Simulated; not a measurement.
# Be2B3: a trial structure relaxed

Aim: relax Be2B3 from this start, tetradymite type (R-3m, No. 166), and see where it ends.

Program: an electronic-structure code. Level of theory: DFT PBE, scalar-relativistic, plane waves, PAW. These are calculated values, not measurements.

## (1) Starting point

The structure is trigonal, space group R-3m (No. 166). Conventional cell: a = 2.595 Å, b = 2.595 Å, c = 18.045 Å, α = 90.00°, β = 90.00°, γ = 120.00°. Be (site symmetry 3m) is surrounded by 6 B at 1.82 to 1.92 Å. B (site symmetry -3m) is surrounded by 6 Be at 1.92 Å. B (site symmetry 3m) is surrounded by 3 Be at 1.82 Å.

Structure file:

```cif
data_structure
_symmetry_space_group_name_H-M 'R-3m:H'
_symmetry_Int_Tables_number 166
_cell_length_a 2.5951
_cell_length_b 2.5951
_cell_length_c 18.0446
_cell_angle_alpha 90.000
_cell_angle_beta 90.000
_cell_angle_gamma 120.000
_cell_volume 105.24
loop_
_atom_site_label
_atom_site_type_symbol
_atom_site_symmetry_multiplicity
_atom_site_Wyckoff_symbol
_atom_site_fract_x
_atom_site_fract_y
_atom_site_fract_z
_atom_site_occupancy
Be1 Be 6 c 0.33333 0.66667 0.06667 1
B1 B 3 a 0.00000 0.00000 0.00000 1
B2 B 6 c 0.00000 0.00000 0.20950 1
```

This is candidate A: tetradymite type (R-3m, No. 166).

## (2) Probe: one point at the start (candidate A)

input.yaml reads:

```yaml
crystal:
  lattice:
    - [1.2975644101, 0.7491491614, 6.0148692375]
    - [-1.2975644101, 0.7491491614, 6.0148692375]
    - [0.0, -1.4982983229, 6.0148692375]
  atoms:
    - { symbol: Be, position: [0.4, 0.4, 0.4] }
    - { symbol: Be, position: [0.6, 0.6, 0.6] }
    - { symbol: B, position: [0.0, 0.0, 0.0] }
    - { symbol: B, position: [0.2095, 0.2095, 0.2095] }
    - { symbol: B, position: [0.7905, 0.7905, 0.7905] }
basis:
  ecutwfc: 420
kpoints:
  mp_grid: { grid: [12, 12, 12] }
hamiltonian:
  xc: pbe
scf:
  occupations: { method: gaussian, width: 0.1 }
  lower_state_search: "off"
output:
  forces: true
  stress: true
  eigenvalues: true
```

Launch:

```sh
dft run input.yaml --threads 1 --pin off --max-ram 2560MiB --backend cpu --events-out ev --progress --plain --runs-dir out
```

Log, cut to the lines that bear on the results:

```text
Warning: RAYON_NUM_THREADS=1 ignored (pool sized by the plan → 1); use --threads N
[...]
Pseudopotentials: kind: paw
Pseudopotential: Be, paw, valence charge 2, recommended cutoff 420 eV (normal), Be.paw
Pseudopotential: B, paw, valence charge 3, recommended cutoff 420 eV (normal), B.paw
Functional definition: PBE
[...]
Crystal: 5 atoms, lattice volume = 35.081 Å³
Basis set: ecut = 420 eV, 705 PW (Γ), FFT grids on a1−a3, a2−a3, a3, exchange–correlation on 36×36×90 points (8 copies of the dense FFT grid, shifted against one another)
Bands: 12, of which v1, the nominal top of the filled ones, is band 7 counted from 1 (6 counted from 0)
Symmetry: 12 space group operations
[...]
E sigma→0 (E₀):  -645.980044 eV
Entropy (-TS):   -0.007908 eV (-1.582 meV/atom)
Fermi energy:    9.411295 eV
[...]
--- Forces (eV/Å), atoms counted from 1 ---
  atom   1  Be    -0.00000000     0.00000000    -1.68401903
  atom   2  Be     0.00000000    -0.00000000     1.68401903
  atom   3  B     -0.00000000     0.00000000     0.00000000
  atom   4  B      0.00000000     0.00000000    -4.77745513
  atom   5  B      0.00000000    -0.00000000     4.77745513
[...]
--- Stress (GPa, compression-positive) ---
       20.032308       0.000000       0.000000
        0.000000      20.032308      -0.000000
        0.000000      -0.000000      46.726499
  P = ⅓ Tr σ = 28.9304 GPa (289.304 kbar)
--- Band table (eV; the first three rows and the last of 189) ---
  k-point 0: bands = ["-4.5793", "-1.7625", "-0.9650", "7.6798", "8.1761", "14.7691", "14.7691", "15.2452", "15.2452", "16.1760", "16.1760", "20.1892"]
[...]
```

Wall time 2.3 s (1 thread of Intel Xeon 6975P-C (Granite Rapids), shared host); peak memory 0.38 GiB.

From the probe: pressure 28.9 GPa, largest force 4.78 eV/Å, gap on this mesh none (metal). Stress or forces are large, so a loose relaxation on a coarse mesh comes first.

(Part 1 of 4 ends here.)
